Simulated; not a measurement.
**YN: how the settings move a single-point run**

How sensitive is a single-point run of YN to its settings? A reference run comes first, then five runs with altered input. The cell is built on a prototype (CsCl type) and needn't be the phase found in nature.

Program: an electronic-structure code. Level of theory: reference: DFT, PBE, plane waves, PAW. These are calculated values, not measurements.

8 further runs of the same task are left out: 2 for a known fault of the program, 6 that didn't finish.

## Step 1: The structure to begin with

It takes space group Pm-3m (No. 221, cubic). The conventional cell has a = 2.981 Å, b = 2.981 Å, c = 2.981 Å, α = 90.00°, β = 90.00°, γ = 90.00°. Around Y (site symmetry m-3m) lie 8 N at 2.58 Å. Around N (site symmetry m-3m) lie 8 Y at 2.58 Å.

Structure file:

```
CELL_PARAMETERS angstrom
2.98145 0.00000 0.00000
0.00000 2.98145 0.00000
0.00000 0.00000 2.98145
ATOMIC_POSITIONS crystal
Y 0.00000 0.00000 0.00000
N 0.50000 0.50000 0.50000
```

## Step 2: Reference

File input.yaml:

```yaml
crystal:
  lattice:
    - [2.9814450371, 0.0, 0.0]
    - [0.0, 2.9814450371, 0.0]
    - [0.0, 0.0, 2.9814450371]
  atoms:
    - { symbol: "Y", position: [0.0, 0.0, 0.0] }
    - { symbol: "N", position: [0.5, 0.5, 0.5] }
kpoints:
  mp_grid: { grid: [6, 6, 6] }
hamiltonian:
  xc: pbe
scf:
  occupations: { method: fermi_dirac, width: 0.02 }
  n_extra_bands: 4
output:
  forces: true
  stress: true
  eigenvalues: true
```

Run with:

```
$ dft run input.yaml --threads 4 --pin off --max-ram 3686MiB --backend cpu --events-out ev --progress --plain --runs-dir out
```

The log of the run, cut to the lines that bear on the results:

```text
Warning: RAYON_NUM_THREADS=4 ignored (pool sized by the plan → 4); use --threads N
scf.n_extra_bands = 4 over 8 filled bands (N_el = 16.0): the run solves 12 bands
[...]
Pseudopotentials: kind: paw
Pseudopotential: Y, paw, valence charge 11, recommended cutoff 420 eV (normal), Y.paw
Pseudopotential: N, paw, valence charge 5, recommended cutoff 420 eV (normal), N.paw
Functional definition: PBE
[...]
Crystal: 2 atoms, lattice volume = 26.502 Å³
Basis set: ecut = 420 eV, 485 PW (Γ), exchange–correlation on 40×40×40 points (8 copies of the dense FFT grid, shifted against one another)
Bands: 12, of which v1, the nominal top of the filled ones, is band 8 counted from 1 (7 counted from 0)
Symmetry: 48 space group operations
Space group: Pm-3m (ITA 221), of the structure as read, at distance tolerance 3.0e-5 Å
k-points: 20 of 216
[...]
SCF iter   1: F=—  HF=-4234.209403 eV  |F-HF|=—  |Δ(HF+E_count)|=         —  Δρ=6.80e-3  dr2=1.81e-2  ethr=1.77e-3  ⟨swp⟩=5.8  Hψ=1281  notcnv=0
[...]
SCF iter   6: F=-4234.206458 eV  HF=-4234.206458 eV  |F-HF|=6.46e-11  |Δ(HF+E_count)|=   8.49e-9  Δρ=5.35e-7  dr2=8.61e-11  ethr=6.87e-11  ⟨swp⟩=1.9  Hψ=753  notcnv=0
[...]
SCF converged after 6 iterations
Free energy (F): -4234.206458 eV
[...]
E sigma→0 (E₀):  -4234.205948 eV
Entropy (-TS):   -0.001021 eV (-0.510 meV/atom)
Fermi energy:    14.102653 eV
[...]
--- Forces (eV/Å), atoms counted from 1 ---
  atom   1  Y     -0.00000000    -0.00000000     0.00000000
  atom   2  N      0.00000000    -0.00000000    -0.00000000
[...]
--- Stress (GPa, compression-positive) ---
        2.052179       0.000000       0.000000
        0.000000       2.052179       0.000000
        0.000000       0.000000       2.052179
  P = ⅓ Tr σ = 2.0522 GPa (20.522 kbar)
--- Band table (eV; the first three rows and the last of 20) ---
  k-point 0: bands = ["-28.0561", "-7.3284", "-7.3284", "-7.3284", "0.5671", "13.6280", "13.6280", "14.3005", "14.3005", "14.3005", "19.2890", "21.2944"]
[...]
```

Wall time 2.3 s (4 threads of an x86-64 CPU, shared host); peak memory 0.3 GiB.

## Step 3: Changed: symmetry.detect false

input.yaml: that of step 2 with these lines changed.

```diff
@@ -8,2 +8,3 @@
     - { symbol: "N", position: [0.5, 0.5, 0.5] }
+  symmetry: { detect: false }
 kpoints:
```

Run with:

```
$ dft run input.yaml --threads 4 --pin off --max-ram 3686MiB --backend cpu --events-out ev --progress --plain --runs-dir out
```

The log of the run, cut to the lines that bear on the results:

```text
Warning: RAYON_NUM_THREADS=4 ignored (pool sized by the plan → 4); use --threads N
scf.n_extra_bands = 4 over 8 filled bands (N_el = 16.0): the run solves 12 bands
[...]
[... 4 set-up lines as earlier in the session ...]
[...]
Crystal: 2 atoms, lattice volume = 26.502 Å³
Basis set: ecut = 420 eV, 485 PW (Γ), exchange–correlation on 40×40×40 points (8 copies of the dense FFT grid, shifted against one another)
Bands: 12, of which v1, the nominal top of the filled ones, is band 8 counted from 1 (7 counted from 0)
Symmetry: 1 space group operations
k-points: 112 of 216 (time reversal used)
[...]
SCF iter   1: F=—  HF=-4234.209472 eV  |F-HF|=—  |Δ(HF+E_count)|=         —  Δρ=6.81e-3  dr2=1.81e-2  ethr=1.77e-3  ⟨swp⟩=5.8  Hψ=7175  notcnv=0
[...]
SCF iter   6: F=-4234.206458 eV  HF=-4234.206458 eV  |F-HF|=9.37e-11  |Δ(HF+E_count)|=   8.19e-9  Δρ=6.31e-7  dr2=1.20e-10  ethr=6.65e-11  ⟨swp⟩=1.9  Hψ=4285  notcnv=0
[...]
SCF converged after 6 iterations
Free energy (F): -4234.206458 eV
[...]
E sigma→0 (E₀):  -4234.205948 eV
Entropy (-TS):   -0.001021 eV (-0.510 meV/atom)
Fermi energy:    14.102653 eV
[...]
--- Forces (eV/Å), atoms counted from 1 ---
  atom   1  Y     -0.00000408     0.00000291     0.00000139
  atom   2  N      0.00000352    -0.00000255    -0.00000120
[...]
--- Stress (GPa, compression-positive) ---
        2.052184       0.000000       0.000000
        0.000000       2.052177      -0.000000
        0.000000      -0.000000       2.052172
  P = ⅓ Tr σ = 2.0522 GPa (20.522 kbar)
--- Band table (eV; the first three rows and the last of 112) ---
  k-point 0: bands = ["-28.0561", "-7.3284", "-7.3284", "-7.3284", "0.5671", "13.6280", "13.6280", "14.3005", "14.3005", "14.3005", "19.2890", "21.2944"]
[...]
```

Run time: 4.6 s. Hardware: 4 threads of an x86-64 CPU, shared host; peak memory 0.36 GiB.

Energy and cycle count are those of the reference, so the change (use of symmetry) left the result and the number of cycles as they were. Cost: 4.6 s against 2.3 s.

## Step 4: Variant: mixing.beta 0.05

input.yaml: that of step 2 with these lines changed.

```diff
@@ -15,2 +15,4 @@
   n_extra_bands: 4
+  mixing: { beta: 0.05 }
+  max_iter: 68
 output:
```

Run with:

```
$ dft run input.yaml --threads 4 --pin off --max-ram 3686MiB --backend cpu --events-out ev --progress --plain --runs-dir out
```

The log of the run, cut to the lines that bear on the results:

```text
Warning: RAYON_NUM_THREADS=4 ignored (pool sized by the plan → 4); use --threads N
scf.n_extra_bands = 4 over 8 filled bands (N_el = 16.0): the run solves 12 bands
[...]
[... 4 set-up lines as earlier in the session ...]
[...]
Crystal: 2 atoms, lattice volume = 26.502 Å³
Basis set: ecut = 420 eV, 485 PW (Γ), exchange–correlation on 40×40×40 points (8 copies of the dense FFT grid, shifted against one another)
Bands: 12, of which v1, the nominal top of the filled ones, is band 8 counted from 1 (7 counted from 0)
[... 2 set-up lines as earlier in the session ...]
k-points: 20 of 216
[...]
SCF iter   1: F=—  HF=-4234.209403 eV  |F-HF|=—  |Δ(HF+E_count)|=         —  Δρ=6.80e-3  dr2=1.81e-2  ethr=1.77e-3  ⟨swp⟩=5.8  Hψ=1281  notcnv=0
[...]
SCF iter   7: F=-4234.206458 eV  HF=-4234.206458 eV  |F-HF|=1.25e-9  |Δ(HF+E_count)|=   2.71e-7  Δρ=5.67e-6  dr2=5.37e-9  ethr=6.25e-10  ⟨swp⟩=5.0  Hψ=1157  notcnv=0
[...]
SCF converged after 7 iterations
Free energy (F): -4234.206458 eV
[...]
E sigma→0 (E₀):  -4234.205948 eV
Entropy (-TS):   -0.001021 eV (-0.510 meV/atom)
Fermi energy:    14.102690 eV
[...]
--- Forces (eV/Å), atoms counted from 1 ---
  atom   1  Y      0.00000000     0.00000000    -0.00000000
  atom   2  N      0.00000000     0.00000000     0.00000000
[...]
--- Stress (GPa, compression-positive) ---
        2.052449       0.000000       0.000000
        0.000000       2.052449       0.000000
        0.000000       0.000000       2.052449
  P = ⅓ Tr σ = 2.0524 GPa (20.524 kbar)
--- Band table (eV; the first three rows and the last of 20) ---
  k-point 0: bands = ["-28.0561", "-7.3284", "-7.3284", "-7.3284", "0.5671", "13.6280", "13.6280", "14.3005", "14.3005", "14.3005", "19.2890", "21.2944"]
[...]
```

Run time: 2.6 s. Hardware: 4 threads of an x86-64 CPU, shared host; peak memory 0.3 GiB.

With the changed mixing the energy agrees within 0.5 meV/atom. Cost: 7 SCF cycles against 6.

## Step 5: Changed: xc_grid 3

input.yaml: that of step 2 with these lines changed.

```diff
@@ -19 +19,3 @@
   eigenvalues: true
+basis:
+  xc_grid: 3
```

Run with:

```
$ dft run input.yaml --threads 4 --pin off --max-ram 3686MiB --backend cpu --events-out ev --progress --plain --runs-dir out
```

The log of the run, cut to the lines that bear on the results:

```text
Warning: RAYON_NUM_THREADS=4 ignored (pool sized by the plan → 4); use --threads N
scf.n_extra_bands = 4 over 8 filled bands (N_el = 16.0): the run solves 12 bands
[...]
[... 4 set-up lines as earlier in the session ...]
[...]
Crystal: 2 atoms, lattice volume = 26.502 Å³
Basis set: ecut = 420 eV, 485 PW (Γ), exchange–correlation on 60×60×60 points (27 copies of the dense FFT grid, shifted against one another)
Bands: 12, of which v1, the nominal top of the filled ones, is band 8 counted from 1 (7 counted from 0)
[... 2 set-up lines as earlier in the session ...]
k-points: 20 of 216
[...]
SCF iter   1: F=—  HF=-4234.209333 eV  |F-HF|=—  |Δ(HF+E_count)|=         —  Δρ=6.80e-3  dr2=1.81e-2  ethr=1.77e-3  ⟨swp⟩=5.8  Hψ=1281  notcnv=0
[...]
SCF iter   6: F=-4234.206466 eV  HF=-4234.206466 eV  |F-HF|=5.46e-11  |Δ(HF+E_count)|=   8.44e-9  Δρ=5.00e-7  dr2=7.30e-11  ethr=6.77e-11  ⟨swp⟩=2.0  Hψ=753  notcnv=0
[...]
SCF converged after 6 iterations
Free energy (F): -4234.206466 eV
[...]
E sigma→0 (E₀):  -4234.205956 eV
Entropy (-TS):   -0.001021 eV (-0.510 meV/atom)
Fermi energy:    14.102655 eV
[...]
--- Forces (eV/Å), atoms counted from 1 ---
  atom   1  Y     -0.00000000     0.00000000     0.00000000
  atom   2  N      0.00000000    -0.00000000    -0.00000000
[...]
--- Stress (GPa, compression-positive) ---
        2.052218       0.000000       0.000000
        0.000000       2.052218       0.000000
        0.000000       0.000000       2.052218
  P = ⅓ Tr σ = 2.0522 GPa (20.522 kbar)
--- Band table (eV; the first three rows and the last of 20) ---
  k-point 0: bands = ["-28.0561", "-7.3284", "-7.3284", "-7.3284", "0.5671", "13.6280", "13.6280", "14.3005", "14.3005", "14.3005", "19.2890", "21.2944"]
[...]
```

Run time: 2.1 s. Hardware: 4 threads of an x86-64 CPU, shared host; peak memory 0.3 GiB.

Changing the numerical grids hardly moves the energy: 0.0 meV/atom.

## Step 6: Variant: ecutwfc 200

input.yaml: that of step 2 with these lines changed.

```diff
@@ -19 +19,3 @@
   eigenvalues: true
+basis:
+  ecutwfc: 200
```

Run with:

```
$ dft run input.yaml --threads 4 --pin off --max-ram 3686MiB --backend cpu --events-out ev --progress --plain --runs-dir out
```

The log of the run, cut to the lines that bear on the results:

```text
Warning: basis.ecutwfc = 200 eV is below the records' recommended 420 eV, and the density's cutoff is lower with it unless basis.ecutrho_ratio is high enough to keep the records' density cutoff: compare with a run at a higher cutoff
Warning: RAYON_NUM_THREADS=4 ignored (pool sized by the plan → 4); use --threads N
scf.n_extra_bands = 4 over 8 filled bands (N_el = 16.0): the run solves 12 bands
[...]
[... 4 set-up lines as earlier in the session ...]
[...]
Crystal: 2 atoms, lattice volume = 26.502 Å³
Basis set: ecut = 200 eV, 171 PW (Γ), exchange–correlation on 30×30×30 points (8 copies of the dense FFT grid, shifted against one another)
Bands: 12, of which v1, the nominal top of the filled ones, is band 8 counted from 1 (7 counted from 0)
[... 2 set-up lines as earlier in the session ...]
k-points: 20 of 216
[...]
SCF iter   1: F=—  HF=-4230.515108 eV  |F-HF|=—  |Δ(HF+E_count)|=         —  Δρ=7.02e-2  dr2=7.98e-1  ethr=1.77e-3  ⟨swp⟩=5.4  Hψ=1214  notcnv=0
[...]
SCF iter   7: F=-4230.326292 eV  HF=-4230.326292 eV  |F-HF|=4.72e-9  |Δ(HF+E_count)|=   3.38e-8  Δρ=4.05e-6  dr2=6.22e-9  ethr=6.25e-10  ⟨swp⟩=3.6  Hψ=621  notcnv=0
[...]
SCF converged after 7 iterations
Free energy (F): -4230.326292 eV
[...]
E sigma→0 (E₀):  -4230.325728 eV
Entropy (-TS):   -0.001128 eV (-0.564 meV/atom)
Fermi energy:    14.230708 eV
[...]
--- Forces (eV/Å), atoms counted from 1 ---
  atom   1  Y     -0.00000000     0.00000000     0.00000000
  atom   2  N      0.00000000    -0.00000000    -0.00000000
[...]
--- Stress (GPa, compression-positive) ---
        7.305169       0.000000       0.000000
        0.000000       7.305169       0.000000
        0.000000       0.000000       7.305169
  P = ⅓ Tr σ = 7.3052 GPa (73.052 kbar)
--- Band table (eV; the first three rows and the last of 20) ---
  k-point 0: bands = ["-28.2422", "-7.3809", "-7.3809", "-7.3809", "0.0307", "13.7177", "13.7177", "14.5404", "14.5404", "14.5404", "18.9856", "21.6329"]
[...]
```

Run time: 1.9 s. Hardware: 4 threads of an x86-64 CPU, shared host; peak memory 0.29 GiB.

Changing the cutoff moves the energy by +1.94 eV/atom, and the pressure goes from 2.1 to 7.3 GPa. The lower cutoff gives the higher energy: the smaller basis describes the state less well. The log warns that the cutoff is under what these potentials recommend, so the shift is basis error.

## Step 7: Variant: xc lda

input.yaml: that of step 2 with these lines changed.

```diff
@@ -11,3 +11,3 @@
 hamiltonian:
-  xc: pbe
+  xc: lda
 scf:
```

Run with:

```
$ dft run input.yaml --threads 4 --pin off --max-ram 3686MiB --backend cpu --events-out ev --progress --plain --runs-dir out
```

The log of the run, cut to the lines that bear on the results:

```text
Warning: RAYON_NUM_THREADS=4 ignored (pool sized by the plan → 4); use --threads N
scf.n_extra_bands = 4 over 8 filled bands (N_el = 16.0): the run solves 12 bands
[...]
[... 3 set-up lines as earlier in the session ...]
Functional definition: SPW92
[...]
Crystal: 2 atoms, lattice volume = 26.502 Å³
Basis set: ecut = 420 eV, 485 PW (Γ)
Bands: 12, of which v1, the nominal top of the filled ones, is band 8 counted from 1 (7 counted from 0)
[... 2 set-up lines as earlier in the session ...]
k-points: 20 of 216
[...]
SCF iter   1: F=—  HF=-4121.428314 eV  |F-HF|=—  |Δ(HF+E_count)|=         —  Δρ=8.13e-3  dr2=1.08e-2  ethr=1.77e-3  ⟨swp⟩=5.9  Hψ=1287  notcnv=0
[...]
SCF iter   6: F=-4121.425828 eV  HF=-4121.425828 eV  |F-HF|=3.64e-12  |Δ(HF+E_count)|=   5.07e-9  Δρ=3.92e-7  dr2=1.13e-11  ethr=5.53e-11  ⟨swp⟩=1.1  Hψ=729  notcnv=0
[...]
SCF converged after 6 iterations
Free energy (F): -4121.425828 eV
[...]
E sigma→0 (E₀):  -4121.425316 eV
Entropy (-TS):   -0.001024 eV (-0.512 meV/atom)
Fermi energy:    13.765211 eV
[...]
--- Forces (eV/Å), atoms counted from 1 ---
  atom   1  Y     -0.00000000     0.00000000    -0.00000000
  atom   2  N      0.00000000    -0.00000000    -0.00000000
[...]
--- Stress (GPa, compression-positive) ---
       -7.991430       0.000000       0.000000
        0.000000      -7.991430       0.000000
        0.000000       0.000000      -7.991430
  P = ⅓ Tr σ = -7.9914 GPa (-79.914 kbar)
--- Band table (eV; the first three rows and the last of 20) ---
  k-point 0: bands = ["-28.2174", "-7.5186", "-7.5186", "-7.5186", "0.4309", "13.1881", "13.1881", "13.9692", "13.9692", "13.9692", "18.8870", "20.9886"]
[...]
```

It took 2.4 s on 4 threads of an x86-64 CPU, shared host; peak memory 0.29 GiB.

Total energies don't compare across a change of functional; the pressure goes from 2.1 to -8.0 GPa. At this fixed cell a lower pressure means that this functional prefers a smaller volume than the reference.

## Step 8: Comparison

| run | ending | energy change | pressure (GPa) | gap (eV) | force (eV/Å) | cycles | time |
| --- | --- | --- | --- | --- | --- | --- | --- |
| reference | converged | 0 | 2.1 | 0.00 | 0.00 | 6 | 2.3 s |
| 1: symmetry.detect false | converged | 0.0 meV/atom | 2.1 | 0.00 | 0.00 | 6 | 4.6 s |
| 2: mixing.beta 0.05 | converged | 0.0 meV/atom | 2.1 | 0.00 | 0.00 | 7 | 2.6 s |
| 3: xc_grid 3 | converged | 0.0 meV/atom | 2.1 | 0.00 | 0.00 | 6 | 2.1 s |
| 4: ecutwfc 200 | converged | +1.94 eV/atom | 7.3 | 0.00 | 0.00 | 7 | 1.9 s |
| 5: xc lda | converged | not comparable | -8.0 | 0.00 | 0.00 | 6 | 2.4 s |

Residual by cycle in the longest SCF loop of each run; runs are numbered as in the table. The quantity is the density residual dr2, in eV.

| cycle | reference | run 1 | run 2 | run 3 | run 4 | run 5 |
| --- | --- | --- | --- | --- | --- | --- |
| 1 | 0.0181 | 0.0181 | 0.0181 | 0.0181 | 0.798 | 0.0108 |
| 2 | 0.00105 | 0.00104 | 0.0107 | 0.00105 | 0.154 | 0.00111 |
| 3 | 5.3e-5 | 5.4e-5 | 9.8e-4 | 5.3e-5 | 0.00116 | 2.8e-5 |
| 4 | 3.5e-7 | 3.9e-7 | 3.9e-4 | 3.4e-7 | 2.6e-5 | 8.5e-7 |
| 5 | 1.1e-8 | 1.1e-8 | 4.0e-5 | 1.1e-8 | 9.4e-7 | 8.8e-9 |
| 6 | 8.6e-11 | 1.2e-10 | 6.3e-7 | 7.3e-11 | 1.6e-7 | 1.1e-11 |
| 7 | - | - | 5.4e-9 | - | 6.2e-9 | - |

**Reading.** Of the converged runs whose energies compare with the reference's, «ecutwfc 200» moves the energy most (+1.94 eV/atom). Run 4 ran under the cutoff that the potentials recommend, as the log warns, so basis error is mixed into its values, and swamps them where the cutoff is far short. Of the variants the dearest is «symmetry.detect false» (4.6 s), the cheapest «ecutwfc 200» (1.9 s), on a shared host.
